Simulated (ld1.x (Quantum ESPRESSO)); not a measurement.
# Tc: generating and testing a TM potential

Task: generate the file, and judge it by its errors in other configurations, its logarithmic derivatives, its ghosts and its cutoff.

Program: ld1.x (Quantum ESPRESSO) 7.5. Reference atom: LDA (PZ), fully relativistic, spherical and spin-unpolarised. All values are calculated.

**1. Settings**

Typed settings, in words:

```
element                 : technetium (Tc, Z = 43)
type                    : norm-conserving Troullier–Martins (Kleinman–Bylander form)
frozen core             : [Ar] 3d10 4s2
valence charge          : 13
reference configuration : 4p6 4d5 5s2 5p0
partial waves           : 5s (bound): rc 1.95 bohr; 4d (bound): rc 2.15 bohr; 4p (bound): rc 1.55 bohr
local potential         : the p channel
core correction         : not asked for
```

The outer shells as boxes (Hund's rule for the drawing; the calculation is spin-unpolarised):

```
[Ar] core
3d [↑↓][↑↓][↑↓][↑↓][↑↓]
4s [↑↓]
4p [↑↓][↑↓][↑↓]
4d [↑ ][↑ ][↑ ][↑ ][↑ ]
5s [↑↓]
5p [  ][  ][  ]
```

An earlier all-electron run gives the scale for the radii.

All-electron outer shells of the reference configuration (LDA (PZ), scalar-relativistic, ld1.x):

```csv
shell,level (eV),outermost node (bohr),outermost maximum (bohr)
3d,-250.19,–,0.31
4s,-73.39,0.50,0.95
4p,-45.40,0.51,1.03
4d,-6.81,0.50,1.27
5s,-5.27,1.28,2.72
5p,-1.53,1.45,3.63
```

**2. Generation**

File Tc.in:

```
 &input
   title='Tc', zed=43., rel=2, dft='PZ', iswitch=3,
   config='[Kr] 4d5 5s2 5p0', rel_dist='average',
   nld=5, rlderiv=2.35, eminld=-5.0, emaxld=5.0, deld=0.02
 /
 &inputp
   pseudotype=2, tm=.true., lloc=1,
   nlcc=.false.,
   file_pseudopw='Tc.UPF', file_wfcaegen='ae.wfc', file_wfcncgen='nc.wfc', file_beta='beta', file_chi='chi'
 /
3
5S  1  0   2.00   0.00  1.95  1.95  0.0
4D  3  2   5.00   0.00  2.15  2.15  0.0
4P  2  1   6.00   0.00  1.55  1.55  0.0
 &test
   configts(1)='4p6 4d5 5s2 5p0'
 /
```

Started as:

```
$ ld1.x < Tc.in > Tc.out
```

What the program wrote to Tc.out (without the banner and most projector matrices):

```text
     Program LD1 v.7.5
     --------------------------- All-electron run ----------------------------

     Tc
     dirac relativistic calculation

     atomic number is 43.00
     dft =PZ   lsd =0 sic =0 latt =0  beta=0.20 tr2=1.0E-14
     Exchange-correlation= PZ
                           (   1   1   0   0   0   0   0)
     mesh =1231 r(mesh) = 100.86670 a.u. xmin = -7.00 dx = 0.01250
     1 Ry =  13.60569312 eV, c = 137.03599908

     n l j   nl                  e(Ry)          e(Ha)          e(eV)
     Spin orbit split results
     1 0 0.5 1S 1( 2.00)     -1530.9756      -765.4878    -20829.9840
     2 0 0.5 2S 1( 2.00)      -218.4368      -109.2184     -2971.9845
     2 1 0.5 2P 1( 2.00)      -201.5628      -100.7814     -2742.4012
     2 1 1.5 2P 1( 4.00)      -192.8857       -96.4428     -2624.3435
     3 0 0.5 3S 1( 2.00)       -38.0091       -19.0046      -517.1403
     3 1 0.5 3P 1( 2.00)       -31.5197       -15.7599      -428.8474
     3 1 1.5 3P 1( 4.00)       -30.0675       -15.0337      -409.0887
     4 0 0.5 4S 1( 2.00)        -5.3912        -2.6956       -73.3507
     4 1 0.5 4P 1( 2.00)        -3.4861        -1.7430       -47.4302
     4 1 1.5 4P 1( 4.00)        -3.2658        -1.6329       -44.4334
     3 2 1.5 3D 1( 4.00)       -18.5420        -9.2710      -252.2770
     3 2 2.5 3D 1( 6.00)       -18.2626        -9.1313      -248.4747
     4 2 1.5 4D 1( 2.00)        -0.5134        -0.2567        -6.9852
     4 2 2.5 4D 1( 3.00)        -0.4922        -0.2461        -6.6972
     5 0 0.5 5S 1( 2.00)        -0.3870        -0.1935        -5.2659
     5 1 0.5 5P 1( 0.00)        -0.1195        -0.0598        -1.6260
     5 1 1.5 5P 1( 0.00)        -0.1088        -0.0544        -1.4806
     Averaged results
     1 0     1S 1( 2.00)     -1530.9756      -765.4878    -20829.9840
     2 0     2S 1( 2.00)      -218.4368      -109.2184     -2971.9845
     2 1     2P 1( 6.00)      -195.7780       -97.8890     -2663.6960
     3 0     3S 1( 2.00)       -38.0091       -19.0046      -517.1403
     3 1     3P 1( 6.00)       -30.5515       -15.2758      -415.6749
     4 0     4S 1( 2.00)        -5.3912        -2.6956       -73.3507
     4 1     4P 1( 6.00)        -3.3392        -1.6696       -45.4324
     3 2     3D 1(10.00)       -18.3743        -9.1872      -249.9956
     4 2     4D 1( 5.00)        -0.5007        -0.2504        -6.8124
     5 0     5S 1( 2.00)        -0.3870        -0.1935        -5.2659
     5 1     5P 1( 0.00)        -0.1124        -0.0562        -1.5291

     final scf error:  5.8E-15 reached in  36 iterations

     Etot =   -8563.869835 Ry,   -4281.934918 Ha, -116517.384921 eV

     Ekin =    8893.359096 Ry,    4446.679548 Ha,  121000.314690 eV
     Encl =  -20703.133082 Ry,  -10351.566541 Ha, -281680.475397 eV
     Eh   =    3494.021849 Ry,    1747.010925 Ha,   47538.589044 eV
     Exc  =    -248.117698 Ry,    -124.058849 Ha,   -3375.813258 eV

     normalization and overlap integrals

     s(1S/1S) =  1.000000  <r> =   0.0343  <r2> =    0.0016  r(max) =   0.0224
     s(2S/2S) =  1.000000  <r> =   0.1494  <r2> =    0.0264  r(max) =   0.1257
     s(2P/2P) =  1.000000  <r> =   0.1272  <r2> =    0.0199  r(max) =   0.0979
     s(2P/2P) =  1.000000  <r> =   0.1318  <r2> =    0.0212  r(max) =   0.1017
     s(3S/3S) =  1.000000  <r> =   0.4160  <r2> =    0.1983  r(max) =   0.3730
     s(3P/3P) =  1.000000  <r> =   0.4096  <r2> =    0.1954  r(max) =   0.3593
     s(3P/3P) =  1.000000  <r> =   0.4202  <r2> =    0.2055  r(max) =   0.3684
     s(4S/4S) =  1.000000  <r> =   1.0565  <r2> =    1.2663  r(max) =   0.9525
     s(4P/4P) =  1.000000  <r> =   1.1509  <r2> =    1.5201  r(max) =   1.0013
     s(4P/4P) =  1.000000  <r> =   1.1819  <r2> =    1.6036  r(max) =   1.0266
     s(3D/3D) =  1.000000  <r> =   0.3973  <r2> =    0.1895  r(max) =   0.3092
     s(3D/3D) =  1.000000  <r> =   0.4007  <r2> =    0.1927  r(max) =   0.3131
     s(4D/4D) =  1.000000  <r> =   1.7138  <r2> =    3.6186  r(max) =   1.2697
     s(4D/4D) =  1.000000  <r> =   1.7370  <r2> =    3.7228  r(max) =   1.2857
     s(5S/5S) =  1.000000  <r> =   3.2707  <r2> =   12.2783  r(max) =   2.7218
     s(5P/5P) =  1.000000  <r> =   4.5198  <r2> =   24.0017  r(max) =   3.5834
     s(5P/5P) =  1.000000  <r> =   4.6758  <r2> =   25.6973  r(max) =   3.6741

     ------------------------ End of All-electron run ------------------------

     --------------------- Generating NC pseudopotential ---------------------

      Generating local pot.: lloc=1, j= 0.50, matching radius rcloc =   1.5500

      Generating local pot.: lloc=1, j= 1.50, matching radius rcloc =   1.5500

     Fully relativistic calculation: |psi|^2

     Wfc 5S LC norm =  0.99996341 SC norm =  0.00003374 missing  0.00000285

     Wfc 4D LC norm =  0.99986325 SC norm =  0.00013672 missing  0.00000003

     Wfc 4D LC norm =  0.99986632 SC norm =  0.00012961 missing  0.00000407

      Wfc   5S  rcut= 1.942  Using Troullier-Martins method

      Wfc   4D  rcut= 2.146  Using Troullier-Martins method

      Wfc   4D  rcut= 2.146  Using Troullier-Martins method

     ------------------- End of pseudopotential generation -------------------

     [... the all-electron block is printed once more ...]


     Computing logarithmic derivative in   2.35742
     Computing logarithmic derivative in   2.35742
     Computing the partial wave expansion
     R is outside the sphere for l=    0 j= 0.50
       no projector for channel:   1
       no projector for channel:   1
     R is outside the sphere for l=    2 j= 1.50
     R is outside the sphere for l=    2 j= 2.50

     ---------------------- Testing the pseudopotential ----------------------

     Tc
     dirac relativistic calculation

     atomic number is 43.00   valence charge is 13.00
     dft =PZ   lsd =0 sic =0 latt =0  beta=0.20 tr2=1.0E-14
     mesh =1231 r(mesh) = 100.86670 xmin = -7.00 dx = 0.01250

     n l  j  nl             e AE (Ry)       e PS (Ry)    De AE-PS (Ry)
     2 1 0.5 4P   1( 2.00)       -3.48606       -3.33723       -0.14883  !
     2 1 1.5 4P   1( 4.00)       -3.26580       -3.33723        0.07143  !
     3 2 1.5 4D   1( 2.00)       -0.51340       -0.51340       -0.00000
     3 2 2.5 4D   1( 3.00)       -0.49223       -0.49224        0.00000
     1 0 0.5 5S   1( 2.00)       -0.38703       -0.38703       -0.00000
     3 1 0.5 5P   1( 0.00)       -0.11951       -0.11590       -0.00360
     3 1 1.5 5P   1( 0.00)       -0.10882       -0.11590        0.00708  !

     eps = 8.2E-15  iter = 23

     Etot =   -8563.869835 Ry,   -4281.934918 Ha, -116517.384921 eV
     Etotps =  -112.910323 Ry,     -56.455161 Ha,   -1536.223200 eV

     Ekin =      46.968623 Ry,      23.484312 Ha,     639.040671 eV
     Encl =    -240.156028 Ry,    -120.078014 Ha,   -3267.489219 eV
     Ehrt =      93.705737 Ry,      46.852868 Ha,    1274.931501 eV
     Ecxc =     -13.199067 Ry,      -6.599534 Ha,    -179.582459 eV
     Epseu=      -0.229587 Ry,      -0.114794 Ha,      -3.123693 eV

     ---------------------- End of pseudopotential test ----------------------
```

Wall time 2 s (1 thread, shared host). (Generation and the later configuration tests together.)

[end of part 1 of 2]
